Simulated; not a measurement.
# Hg3Se2S: relaxing cell and atoms, part 3 of 3

Aim: for Hg3Se2S, 3 runs in a chain (relaxing cell and atoms).

DFT r2SCAN+rVV10, scalar-relativistic, plane waves, PAW. Earlier steps stand in the parts before.

## (4) Relaxing cell and atoms: 2.7 GPa

It takes the final geometry of step 3.

input.yaml

```yaml
crystal:
  lattice:
    - [4.257771252, 0.0, 0.0]
    - [-2.128885626, 3.6873380677, 0.0]
    - [0.0, 0.0, 10.456735651]
  atoms:
    - { symbol: Hg, position: [0.0, 0.0, 0.0096924854] }
    - { symbol: Hg, position: [0.3333333333, 0.6666666667, 0.323839618] }
    - { symbol: Hg, position: [0.6666666667, 0.3333333333, 0.6675070955] }
    - { symbol: S, position: [0.0, 0.0, 0.252238562] }
    - { symbol: Se, position: [0.3333333333, 0.6666666667, 0.5774134705] }
    - { symbol: Se, position: [0.6666666667, 0.3333333333, 0.9193087686] }
scf:
  occupations: { method: gaussian, width: 0.03 }
output:
  forces: true
  stress: true
  eigenvalues: true
kpoints:
  mp_grid: { grid: [9, 9, 4] }
hamiltonian:
  xc: r2scan
  dispersion: rvv10
relax:
  f_tol: 0.005
  max_steps: 60
  cell: { stress_tol: 0.03, p_target: 2.7 }
```

Run with:

```console
$ dft run input.yaml --threads 8 --pin off --max-ram 16384MiB --backend cpu --events-out ev --progress --plain --runs-dir out
```

Standard output:

```text
Warning: RAYON_NUM_THREADS=8 ignored (pool sized by the plan → 8); use --threads N
Engine: dft, x86_64-unknown-linux-gnu
Pseudopotentials: kind: paw
Pseudopotential: Hg, paw, valence charge 20, recommended cutoff 500 eV (meta_gga), Hg.paw
Pseudopotential: S, paw, valence charge 6, recommended cutoff 500 eV (meta_gga), S.paw
Pseudopotential: Se, paw, valence charge 16, recommended cutoff 500 eV (meta_gga), Se.paw
Functional definition: r2SCAN+rVV10
  parameter k0 = 0.174
  parameter k1 = 0.065
  parameter a1 = 4.9479
  exchange = r2scan_x(k0 = k0, k1 = k1, a1 = a1)
  correlation = r2scan_c + rvv10(11.95, 0.0093)
Crystal: 6 atoms, lattice volume = 164.169 Å³
Basis set: ecut = 500 eV, 4209 PW (Γ), exchange–correlation on 144×144×360 points (64 copies of the dense FFT grid, shifted against one another)
Bands: 59, of which v1, the nominal top of the filled ones, is band 49 counted from 1 (48 counted from 0)
Symmetry: 6 space group operations
Space group: P3m1 (ITA 156), of the structure as read, at distance tolerance 5.5e-5 Å
k-points: 43 of 324 (time reversal used)
Non-local potential: Hg, projectors of the file, l = 0: 3, l = 1: 2, l = 2: 2, l = 3: 1
Non-local potential: S, projectors of the file, l = 0: 2, l = 1: 2, l = 2: 2
Non-local potential: Se, projectors of the file, l = 0: 2, l = 1: 2, l = 2: 3, l = 3: 1
PAW form: soft (Blöchl's): semilocal exchange-correlation on the pseudo side does not see the compensation charge
rVV10 density: all electrons in the spheres
PAW frozen core: Hg, regenerated for the run's functional (the file was generated under x = pbe(κ = 0.804, μ = 0.2195149727645171), c = pbe(β = 0.06672455060314922))
PAW frozen core: S, regenerated for the run's functional (the file was generated under x = pbe(κ = 0.804, μ = 0.2195149727645171), c = pbe(β = 0.06672455060314922))
PAW frozen core: Se, regenerated for the run's functional (the file was generated under x = pbe(κ = 0.804, μ = 0.2195149727645171), c = pbe(β = 0.06672455060314922))
PAW one-centre angular grid: Hg, 590 points (default); XC on 160 Gauss nodes
PAW one-centre angular grid: S, 302 points (default); XC on 160 Gauss nodes
PAW one-centre angular grid: Se, 590 points (default); XC on 160 Gauss nodes
Initial density: superposition of atomic densities (neutral atoms: chi_scale 0, normalization atom), corrected by the library's trained network
Initial wavefunctions: pseudopotential atomic-orbital guess
Functional: x = r2scan, c = r2scan + rvv10(b = 11.95, C = 0.0093); τ floored in thin density (d = 2e-4 eV/Å³)
SCF iter   1: F=—  HF=-53334.023186 eV  |F-HF|=—  |Δ(HF+E_count)|=         —  Δρ=6.65e-3  dr2=5.35e-2  dr2_τ=7.00e-2  ethr=1.77e-3  ⟨swp⟩=6.2  Hψ=9047  notcnv=0  defer=8
preconditioner: auto → Resta (q_TF=auto, 2.503 Å⁻¹)  ε∞=4.5  [insulator: Δε(μ)=0.440 eV  Ē_g=11.379 eV  σ=0.030 eV  W_gap=0.50  n_scr=50 (ndim 8)  ℏωp=21.3 eV  f_vac=0.175  D(μ)=0.24/eV (n_scr^D=0)  ε∞_Penn≈4.5]
SCF iter   2: F=—  HF=-53334.048219 eV  |F-HF|=—  |Δ(HF+E_count)|=   2.50e-2  Δρ=3.21e-3  dr2=6.72e-3  dr2_τ=2.32e-3  ethr=5.46e-5  ⟨swp⟩=2.4  Hψ=4124  notcnv=0  defer=204
SCF iter   3: F=—  HF=-53334.050440 eV  |F-HF|=—  |Δ(HF+E_count)|=   2.22e-3  Δρ=1.13e-3  dr2=1.07e-3  dr2_τ=1.00e-4  ethr=6.86e-6  ⟨swp⟩=2.1  Hψ=3435  notcnv=0  defer=204
SCF iter   4: F=—  HF=-53334.050891 eV  |F-HF|=—  |Δ(HF+E_count)|=   4.50e-4  Δρ=2.29e-4  dr2=1.17e-4  dr2_τ=1.85e-5  ethr=1.09e-6  ⟨swp⟩=2.0  Hψ=3925  notcnv=0  defer=204
SCF iter   5: F=—  HF=-53334.050854 eV  |F-HF|=—  |Δ(HF+E_count)|=   3.66e-5  Δρ=9.91e-5  dr2=2.57e-5  dr2_τ=6.37e-7  ethr=1.19e-7  ⟨swp⟩=2.0  Hψ=3925  notcnv=0  defer=204
SCF iter   6: F=—  HF=-53334.051025 eV  |F-HF|=—  |Δ(HF+E_count)|=   1.71e-4  Δρ=2.65e-5  dr2=2.04e-6  dr2_τ=8.07e-8  ethr=2.62e-8  ⟨swp⟩=2.0  Hψ=3101  notcnv=0  defer=204
SCF iter   7: F=—  HF=-53334.051026 eV  |F-HF|=—  |Δ(HF+E_count)|=   4.42e-7  Δρ=6.69e-6  dr2=1.11e-7  dr2_τ=9.59e-9  ethr=2.09e-9  ⟨swp⟩=2.0  Hψ=3486  notcnv=0  defer=204
SCF iter   8: F=-53334.051026 eV  HF=-53334.051026 eV  |F-HF|=3.03e-9  |Δ(HF+E_count)|=   9.30e-9  Δρ=2.37e-6  dr2=1.11e-8  dr2_τ=1.49e-9  ethr=1.02e-10  ⟨swp⟩=9.2  Hψ=10286  notcnv=0
SCF 1 converged in 8 iterations: F = -53334.051026 eV  dr2 = 1.11e-8
relax step   1: F+E_penalty+E_count = -53334.05102594 eV  Δ(F+E_penalty+E_count) = +0.000e0 eV  max|allowed force component| = 1.375e-3 eV/Å  Δτ_max = 0.0000 Å  P = +0.996 GPa  Ω = 164.169 Å³  (8 SCF iters, dr2 threshold 1.00e-7 eV, accepted)
Crystal: 6 atoms, lattice volume = 157.343 Å³
Basis set: ecut = 500 eV, 4027 PW (Γ), exchange–correlation on 144×144×360 points (64 copies of the dense FFT grid, shifted against one another)
rVV10 density: all electrons in the spheres
Initial density: handed on by an earlier stage of this run
Initial wavefunctions: those handed on with the density
iter 1 solved again at ethr=7.02e-6 eV; its pass at ethr=3.10e-3 eV (dr2=6.88e-3 eV) is discarded
SCF iter   1: F=—  HF=-53333.735657 eV  |F-HF|=—  |Δ(HF+E_count)|=         —  Δρ=2.03e-3  dr2=7.43e-3  dr2_τ=1.91e-1  ethr=7.02e-6  ⟨swp⟩=2.3  Hψ=10860  notcnv=0
preconditioner: auto → Resta (q_TF=auto, 2.521 Å⁻¹)  ε∞=4.5  [insulator: Δε(μ)=0.402 eV  Ē_g=11.556 eV  σ=0.030 eV  W_gap=0.50  n_scr=50 (ndim 8)  ℏωp=21.8 eV  f_vac=0.154  D(μ)=0.24/eV (n_scr^D=0)  ε∞_Penn≈4.5]
SCF iter   2: F=—  HF=-53333.950956 eV  |F-HF|=—  |Δ(HF+E_count)|=   2.15e-1  Δρ=9.91e-4  dr2=1.71e-3  dr2_τ=1.47e-4  ethr=7.02e-6  ⟨swp⟩=3.1  Hψ=5505  notcnv=0
SCF iter   3: F=—  HF=-53333.950747 eV  |F-HF|=—  |Δ(HF+E_count)|=   2.09e-4  Δρ=6.26e-4  dr2=6.21e-4  dr2_τ=2.38e-5  ethr=1.74e-6  ⟨swp⟩=1.5  Hψ=2639  notcnv=0
SCF iter   4: F=—  HF=-53333.950713 eV  |F-HF|=—  |Δ(HF+E_count)|=   3.41e-5  Δρ=1.21e-4  dr2=3.16e-5  dr2_τ=1.20e-6  ethr=6.34e-7  ⟨swp⟩=2.1  Hψ=3639  notcnv=0
SCF iter   5: F=—  HF=-53333.950856 eV  |F-HF|=—  |Δ(HF+E_count)|=   1.43e-4  Δρ=4.94e-5  dr2=4.91e-6  dr2_τ=2.72e-7  ethr=3.23e-8  ⟨swp⟩=2.0  Hψ=4129  notcnv=0
SCF iter   6: F=—  HF=-53333.950856 eV  |F-HF|=—  |Δ(HF+E_count)|=   2.67e-7  Δρ=2.77e-5  dr2=9.47e-7  dr2_τ=6.66e-8  ethr=5.01e-9  ⟨swp⟩=2.0  Hψ=4129  notcnv=0
SCF iter   7: F=-53333.950856 eV  HF=-53333.950856 eV  |F-HF|=6.82e-9  |Δ(HF+E_count)|=   1.03e-7  Δρ=1.03e-5  dr2=1.58e-7  dr2_τ=7.77e-9  ethr=6.12e-10  ⟨swp⟩=5.8  Hψ=8878  notcnv=0
SCF 2 converged in 7 iterations: F = -53333.950856 eV  dr2 = 1.58e-7
relax step   2: F+E_penalty+E_count = -53333.95085628 eV  Δ(F+E_penalty+E_count) = +1.002e-1 eV  max|allowed force component| = 7.908e-2 eV/Å  Δτ_max = 0.0072 Å  P = +3.874 GPa  Ω = 157.343 Å³  energy of the carried Pulay correction = +1.660e-3 eV  (7 SCF iters, dr2 threshold 6.00e-7 eV, accepted)
Crystal: 6 atoms, lattice volume = 160.042 Å³
Basis set: ecut = 500 eV, 4087 PW (Γ), exchange–correlation on 144×144×360 points (64 copies of the dense FFT grid, shifted against one another)
rVV10 density: all electrons in the spheres
iter 1 solved again at ethr=3.24e-6 eV; its pass at ethr=3.10e-3 eV (dr2=3.18e-3 eV) is discarded
SCF iter   1: F=—  HF=-53333.959491 eV  |F-HF|=—  |Δ(HF+E_count)|=         —  Δρ=1.28e-3  dr2=3.38e-3  dr2_τ=5.85e-2  ethr=3.24e-6  ⟨swp⟩=2.0  Hψ=10827  notcnv=0
preconditioner: auto → Resta (q_TF=auto, 2.514 Å⁻¹)  ε∞=4.6  [insulator: Δε(μ)=0.464 eV  Ē_g=11.435 eV  σ=0.030 eV  W_gap=0.50  n_scr=50 (ndim 8)  ℏωp=21.6 eV  f_vac=0.163  D(μ)=0.24/eV (n_scr^D=0)  ε∞_Penn≈4.6]
SCF iter   2: F=—  HF=-53334.005560 eV  |F-HF|=—  |Δ(HF+E_count)|=   4.61e-2  Δρ=5.87e-4  dr2=5.27e-4  dr2_τ=7.64e-5  ethr=3.24e-6  ⟨swp⟩=2.1  Hψ=5078  notcnv=0
SCF iter   3: F=—  HF=-53334.005664 eV  |F-HF|=—  |Δ(HF+E_count)|=   1.04e-4  Δρ=3.67e-4  dr2=1.90e-4  dr2_τ=1.06e-5  ethr=5.38e-7  ⟨swp⟩=2.4  Hψ=4146  notcnv=0
SCF iter   4: F=—  HF=-53334.005672 eV  |F-HF|=—  |Δ(HF+E_count)|=   7.58e-6  Δρ=7.31e-5  dr2=1.07e-5  dr2_τ=6.12e-7  ethr=1.93e-7  ⟨swp⟩=2.6  Hψ=4109  notcnv=0
SCF iter   5: F=—  HF=-53334.005671 eV  |F-HF|=—  |Δ(HF+E_count)|=   4.94e-7  Δρ=2.46e-5  dr2=1.57e-6  dr2_τ=8.13e-8  ethr=1.09e-8  ⟨swp⟩=2.0  Hψ=4129  notcnv=0
SCF iter   6: F=-53334.005671 eV  HF=-53334.005671 eV  |F-HF|=2.25e-8  |Δ(HF+E_count)|=   1.11e-7  Δρ=1.15e-5  dr2=1.84e-7  dr2_τ=2.08e-8  ethr=6.12e-10  ⟨swp⟩=6.2  Hψ=10121  notcnv=0
SCF 3 converged in 6 iterations: F = -53334.005671 eV  dr2 = 1.84e-7
relax step   3: F+E_penalty+E_count = -53334.00567138 eV  Δ(F+E_penalty+E_count) = -5.482e-2 eV  max|allowed force component| = 1.199e-2 eV/Å  Δτ_max = 0.0098 Å  P = +2.644 GPa  Ω = 160.042 Å³  energy of the carried Pulay correction = +9.951e-4 eV  (6 SCF iters, dr2 threshold 6.00e-7 eV, accepted)
Crystal: 6 atoms, lattice volume = 159.903 Å³
rVV10 density: all electrons in the spheres
iter 1 solved again at ethr=4.73e-8 eV; its pass at ethr=3.10e-3 eV (dr2=4.63e-5 eV) is discarded
SCF iter   1: F=—  HF=-53334.002749 eV  |F-HF|=—  |Δ(HF+E_count)|=         —  Δρ=1.70e-4  dr2=4.93e-5  dr2_τ=9.96e-4  ethr=4.73e-8  ⟨swp⟩=2.1  Hψ=10038  notcnv=0
preconditioner: auto → Resta (q_TF=auto, 2.515 Å⁻¹)  ε∞=4.6  [insulator: Δε(μ)=0.432 eV  Ē_g=11.449 eV  σ=0.030 eV  W_gap=0.50  n_scr=50 (ndim 8)  ℏωp=21.6 eV  f_vac=0.161  D(μ)=0.24/eV (n_scr^D=0)  ε∞_Penn≈4.6]
SCF iter   2: F=—  HF=-53334.003242 eV  |F-HF|=—  |Δ(HF+E_count)|=   4.93e-4  Δρ=7.59e-5  dr2=6.33e-6  dr2_τ=1.63e-6  ethr=4.73e-8  ⟨swp⟩=2.0  Hψ=4646  notcnv=0
SCF iter   3: F=—  HF=-53334.003400 eV  |F-HF|=—  |Δ(HF+E_count)|=   1.58e-4  Δρ=4.40e-5  dr2=2.31e-6  dr2_τ=1.81e-7  ethr=6.46e-9  ⟨swp⟩=1.9  Hψ=2678  notcnv=0
SCF iter   4: F=—  HF=-53334.003400 eV  |F-HF|=—  |Δ(HF+E_count)|=   3.77e-7  Δρ=6.34e-6  dr2=9.53e-8  dr2_τ=6.64e-9  ethr=2.36e-9  ⟨swp⟩=2.0  Hψ=4129  notcnv=0
SCF iter   5: F=—  HF=-53334.003400 eV  |F-HF|=—  |Δ(HF+E_count)|=   1.15e-8  Δρ=2.11e-6  dr2=1.36e-8  dr2_τ=7.18e-10  ethr=9.72e-11  ⟨swp⟩=2.0  Hψ=4129  notcnv=0
SCF iter   6: F=-53334.003400 eV  HF=-53334.003400 eV  |F-HF|=1.30e-9  |Δ(HF+E_count)|=   1.23e-9  Δρ=8.44e-7  dr2=1.80e-9  dr2_τ=1.12e-10  ethr=9.17e-12  ⟨swp⟩=4.2  Hψ=8597  notcnv=0
SCF 4 converged in 6 iterations: F = -53334.003400 eV  dr2 = 1.80e-9
relax step   4: F+E_penalty+E_count = -53334.00340048 eV  Δ(F+E_penalty+E_count) = +2.271e-3 eV  max|allowed force component| = 2.616e-3 eV/Å  Δτ_max = 0.0017 Å  P = +2.700 GPa  Ω = 159.903 Å³  energy of the carried Pulay correction = +1.029e-3 eV  (6 SCF iters, dr2 threshold 8.99e-9 eV, accepted)
rVV10 density: all electrons in the spheres
Initial wavefunctions: pseudopotential atomic-orbital guess (no wavefunctions were taken with the density)
iter 1 solved again at ethr=1.10e-7 eV; its pass at ethr=3.10e-3 eV (dr2=1.08e-4 eV) is discarded
SCF iter   1: F=—  HF=-53334.002249 eV  |F-HF|=—  |Δ(HF+E_count)|=         —  Δρ=7.36e-5  dr2=5.90e-7  dr2_τ=4.91e-6  ethr=1.10e-7  ⟨swp⟩=3.0  Hψ=15887  notcnv=0
preconditioner: auto → Resta (q_TF=auto, 2.515 Å⁻¹)  ε∞=4.6  [insulator: Δε(μ)=0.432 eV  Ē_g=11.448 eV  σ=0.030 eV  W_gap=0.50  n_scr=50 (ndim 8)  ℏωp=21.6 eV  f_vac=0.161  D(μ)=0.24/eV (n_scr^D=0)  ε∞_Penn≈4.6]
SCF iter   2: F=—  HF=-53334.002447 eV  |F-HF|=—  |Δ(HF+E_count)|=   1.98e-4  Δρ=3.76e-5  dr2=1.52e-7  dr2_τ=1.09e-6  ethr=6.02e-10  ⟨swp⟩=2.0  Hψ=4216  notcnv=0
SCF iter   3: F=—  HF=-53334.002447 eV  |F-HF|=—  |Δ(HF+E_count)|=   5.49e-7  Δρ=1.96e-6  dr2=1.52e-9  dr2_τ=1.87e-9  ethr=1.55e-10  ⟨swp⟩=2.0  Hψ=4171  notcnv=0
SCF iter   4: F=—  HF=-53334.002447 eV  |F-HF|=—  |Δ(HF+E_count)|=   2.26e-9  Δρ=5.02e-7  dr2=1.41e-10  dr2_τ=1.46e-10  ethr=1.55e-12  ⟨swp⟩=2.0  Hψ=4516  notcnv=0
SCF iter   5: F=—  HF=-53334.002447 eV  |F-HF|=—  |Δ(HF+E_count)|=  2.62e-10  Δρ=1.22e-7  dr2=2.70e-11  dr2_τ=9.19e-12  ethr=1.00e-12  ⟨swp⟩=6.0  Hψ=11680  notcnv=0
SCF iter   6: F=-53334.002447 eV  HF=-53334.002447 eV  |F-HF|=7.28e-12  |Δ(HF+E_count)|=  2.91e-11  Δρ=4.26e-8  dr2=4.66e-12  dr2_τ=4.63e-13  ethr=1.00e-12  ⟨swp⟩=5.3  Hψ=10025  notcnv=0
SCF 5 converged in 6 iterations: F = -53334.002447 eV  dr2 = 4.66e-12
relax step   5: F+E_penalty+E_count = -53334.00244657 eV  Δ(F+E_penalty+E_count) = +9.539e-4 eV  max|allowed force component| = 2.573e-3 eV/Å  Δτ_max = 0.0000 Å  P = +2.695 GPa  Ω = 159.903 Å³  stress off target by 5.95e-3 GPa  SCF on the basis re-selected at this cell (its energy is not comparable with the rows above)  (6 SCF iters)
basis re-selected at this cell: Δ(F+E_penalty+E_count) = +9.539e-4 eV, ΔP = -0.005 GPa vs the last step (what re-selecting the basis moved, of the pressure what is left beyond the Pulay correction that the steps carried, after the strain that the cell walked since its last selection, with what the two solves' SCF thresholds leave and, on support functions, any second-order correction that the steps lacked; it is no measure of the basis error at this ecutwfc). This SCF's stress stands 5.95e-3 GPa from its target on what of the cell is left free (relax.cell.stress_tol is 3.00e-2 GPa) and its largest allowed force component is 2.57e-3 eV/Å (relax.f_tol is 5.00e-3 eV/Å): within both
SCF converged after 6 iterations
Free energy (F): -53334.002447 eV
Harris-Foulkes:  -53334.002447 eV  (|F-HF|=7.28e-12)
Internal energy: -53334.002340 eV  (E = F + TS)
E sigma→0 (E₀):  -53334.002393 eV
Entropy (-TS):   -0.000107 eV (-0.018 meV/atom)
Fermi energy:    8.745490 eV
--- Per-component energies (eV) ---
  E_band       = -2313.674559
  E_kinetic    = 2153.482253
  E_local      = -15256.035774  (includes V_loc(G=0)·N_el)
  E_nonlocal   = -937.629713
  E_hartree    = 6896.235585
  E_xc         = -898.429502
  E_vxc        = -1171.157526  (∫ρ·V_xc dr)
  E_paw        = -34373.315664  (= ΣΔE_a)
  E_vpaw       = -969.709871  (= ΣTr[D̂ρ^β])
  E_aug_tail   = 0.000615  (compensation charges beyond the density's cutoff)
  E_vtau       = 74.904293  (kinetic-family band-sum trace: ∫τ·v_τ [+ j·A + Jᵃ·Aᵃ] dr)
  E_ewald      = -10914.224049
  E_core_change = -4.086090  (= ΣΔE_core)
  E_smearing   = -0.000107  (= −TS)
  E_closure    = -0.000000  (closes the sum)
  Σ components = -53334.002447   (vs F -53334.002447, Δ=0.00e0)
--- Forces (eV/Å), atoms counted from 1 ---
  atom   1  Hg    -0.00000000     0.00000000     0.00043244
  atom   2  Hg    -0.00000000     0.00000000     0.00012002
  atom   3  Hg    -0.00000000     0.00000000    -0.00022097
  atom   4  S      0.00000000    -0.00000000    -0.00244446
  atom   5  Se     0.00000000    -0.00000000    -0.00046060
  atom   6  Se     0.00000000    -0.00000000     0.00257243
  max |Σ_I F_I| component: 1.14e-6 eV/Å
--- Stress (GPa, compression-positive) ---
        2.694053       0.000000      -0.000000
        0.000000       2.694053      -0.000000
       -0.000000      -0.000000       2.697599
  P = ⅓ Tr σ = 2.6952 GPa (26.952 kbar)
--- Band table (eV; the first three rows and the last of 43) ---
  k-point 0: bands = ["-108.1180", "-108.0632", "-108.0442", "-55.9817", "-55.9807", "-55.9807", "-55.9252", "-55.9252", "-55.9233", "-55.9099", "-55.9008", "-55.9008", "-39.5752", "-39.5696", "-39.5696", "-39.5599", "-39.5599", "-39.5172", "-39.5129", "-39.5129", "-39.5052", "-39.5052", "-5.3556", "-4.9741", "-4.9234", "1.1138", "1.1138", "1.1579", "1.3240", "1.3240", "1.4020", "1.4020", "1.5896", "1.6102", "2.0205", "2.0205", "2.0660", "2.0660", "2.0835", "2.0835", "4.3474", "4.4798", "7.6641", "7.6641", "8.0694", "8.0694", "8.1775", "8.6191", "8.7453", "8.7453", "10.1171", "10.4560", "14.7152", "14.7397", "14.7397", "14.8766", "15.1997", "15.3952", "15.3952"]
  k-point 1: bands = ["-108.1180", "-108.0632", "-108.0442", "-55.9817", "-55.9807", "-55.9807", "-55.9252", "-55.9252", "-55.9233", "-55.9099", "-55.9008", "-55.9008", "-39.5752", "-39.5696", "-39.5696", "-39.5599", "-39.5599", "-39.5172", "-39.5129", "-39.5129", "-39.5052", "-39.5052", "-5.3234", "-5.0854", "-4.8443", "1.1202", "1.1202", "1.1692", "1.3127", "1.3127", "1.3549", "1.4045", "1.4045", "1.9993", "2.0171", "2.0171", "2.0603", "2.0603", "2.0957", "2.0957", "3.4854", "5.4455", "7.4815", "7.6067", "7.6067", "8.1854", "8.1854", "8.6818", "8.6818", "9.1773", "10.0676", "10.4125", "14.2925", "14.6219", "14.8396", "14.8396", "15.3345", "15.3345", "15.5705"]
  k-point 2: bands = ["-108.1180", "-108.0632", "-108.0442", "-55.9817", "-55.9807", "-55.9807", "-55.9252", "-55.9252", "-55.9233", "-55.9099", "-55.9008", "-55.9008", "-39.5752", "-39.5696", "-39.5696", "-39.5599", "-39.5599", "-39.5172", "-39.5129", "-39.5129", "-39.5052", "-39.5052", "-5.2602", "-5.1856", "-4.8074", "1.1274", "1.1274", "1.1995", "1.2498", "1.3012", "1.3012", "1.4065", "1.4065", "2.0142", "2.0142", "2.0573", "2.0573", "2.1046", "2.1046", "2.4051", "2.8950", "6.4126", "6.5806", "7.5635", "7.5635", "8.3218", "8.3218", "8.5836", "8.5836", "9.6052", "9.9208", "10.3633", "14.0550", "14.4281", "15.0131", "15.0131", "15.1924", "15.1924", "15.5350"]
  k-point 42: bands = ["-108.1180", "-108.0632", "-108.0442", "-55.9816", "-55.9811", "-55.9810", "-55.9256", "-55.9255", "-55.9233", "-55.9099", "-55.9012", "-55.9012", "-39.5752", "-39.5697", "-39.5696", "-39.5599", "-39.5599", "-39.5171", "-39.5130", "-39.5129", "-39.5052", "-39.5051", "-4.7475", "-4.6700", "-4.6125", "1.4350", "1.4563", "1.4648", "1.5331", "1.5359", "1.5733", "1.9236", "1.9666", "1.9694", "2.0146", "2.0490", "2.0510", "2.5155", "2.5880", "2.6026", "3.2673", "3.3533", "3.3655", "5.5609", "5.9590", "5.9619", "6.5723", "6.7318", "6.8361", "12.1679", "12.2550", "12.3398", "13.9684", "14.0952", "14.3831", "15.0770", "15.3398", "15.5349", "17.2345"]
--- Relaxed structure (4 steps of the walk, 4 accepted, 1 SCFs on fresh bases) ---
  F+E_penalty+E_count = -53334.00244657 eV   max|allowed force component| = 2.573e-3 eV/Å   (the final SCF, on the basis selected at the relaxed cell)
  cell:  # Å, volume = 159.9027 Å³
    - [4.219919566558264, -2.396140739476573e-33, -7.987135798255242e-34]
    - [-2.109959783279132, 3.6545575465664735, -2.3643058650287772e-18]
    - [-5.915373987163331e-33, -6.704815499604654e-18, 10.36852144653844]
  atoms:
    - { symbol: Hg, position: [1.9334459736010676e-20, 3.8668919472021375e-20, 0.010060945011275054] }
    - { symbol: Hg, position: [0.33333333333333337, 0.6666666666666667, 0.32344605133360427] }
    - { symbol: Hg, position: [0.6666666666666666, 0.33333333333333337, 0.6676050638879453] }
    - { symbol: S, position: [2.096664508737815e-20, 4.1933290174756254e-20, 0.2526381264049081] }
    - { symbol: Se, position: [0.33333333333333337, 0.6666666666666667, 0.577036039808223] }
    - { symbol: Se, position: [0.6666666666666666, 0.33333333333333337, 0.9192137735540445] }
```

It took 49 s on 8 threads of Intel Xeon 6975P-C (Granite Rapids), shared host; peak memory 1.5 GiB.

The steps of the relaxation:

```csv
step,E - E(step 1) (eV/cell),largest force component (eV/Å),pressure (GPa),volume (Å³)
1,0.0000,0.0014,1.00,164.17
2,0.1002,0.0791,3.87,157.34
3,0.0454,0.0120,2.64,160.04
4,0.0476,0.0026,2.70,159.90
5,0.0486,0.0026,2.70,159.90
```

Step 1 is the start. Step 5 repeats the geometry before it on a plane-wave basis chosen anew for that cell, so its energy need not be comparable with the rows above.

«Before» is this run's own start.

|  | before | after | change |
| --- | --- | --- | --- |
| a (Å) | 4.258 | 4.220 | -0.9 % |
| b (Å) | 4.258 | 4.220 | -0.9 % |
| c (Å) | 10.457 | 10.369 | -0.8 % |
| volume (Å³/atom) | 27.36 | 26.65 | -2.6 % |
| shortest distance (Å) | 2.536 | 2.515 | -0.8 % |
| space group (0.01 Å) | P3m1 | P3m1 | same |

Forces and stress were held to the start's 6 operations: a distortion of lower symmetry was not tested.

## (5) Results

This closing draws on all 3 parts.

```
step  volume (Å³/atom)  pressure (GPa)  energy above the lowest (meV/atom)  gap on the mesh (eV)  time
   2             27.83             0.0                                 0.0                  0.00  55 s
   3             27.36             1.0                                 1.4                  0.00  49 s
   4             26.65             2.7                                 9.5                  0.00  49 s
```

```
            quantity                                                                        value
relaxed cell, step 2  a = 4.283 Å, b = 4.283 Å, c = 10.514 Å, α = 90.00°, β = 90.00°, γ = 120.00°
```

In words: The runs treat Hg without spin-orbit coupling.
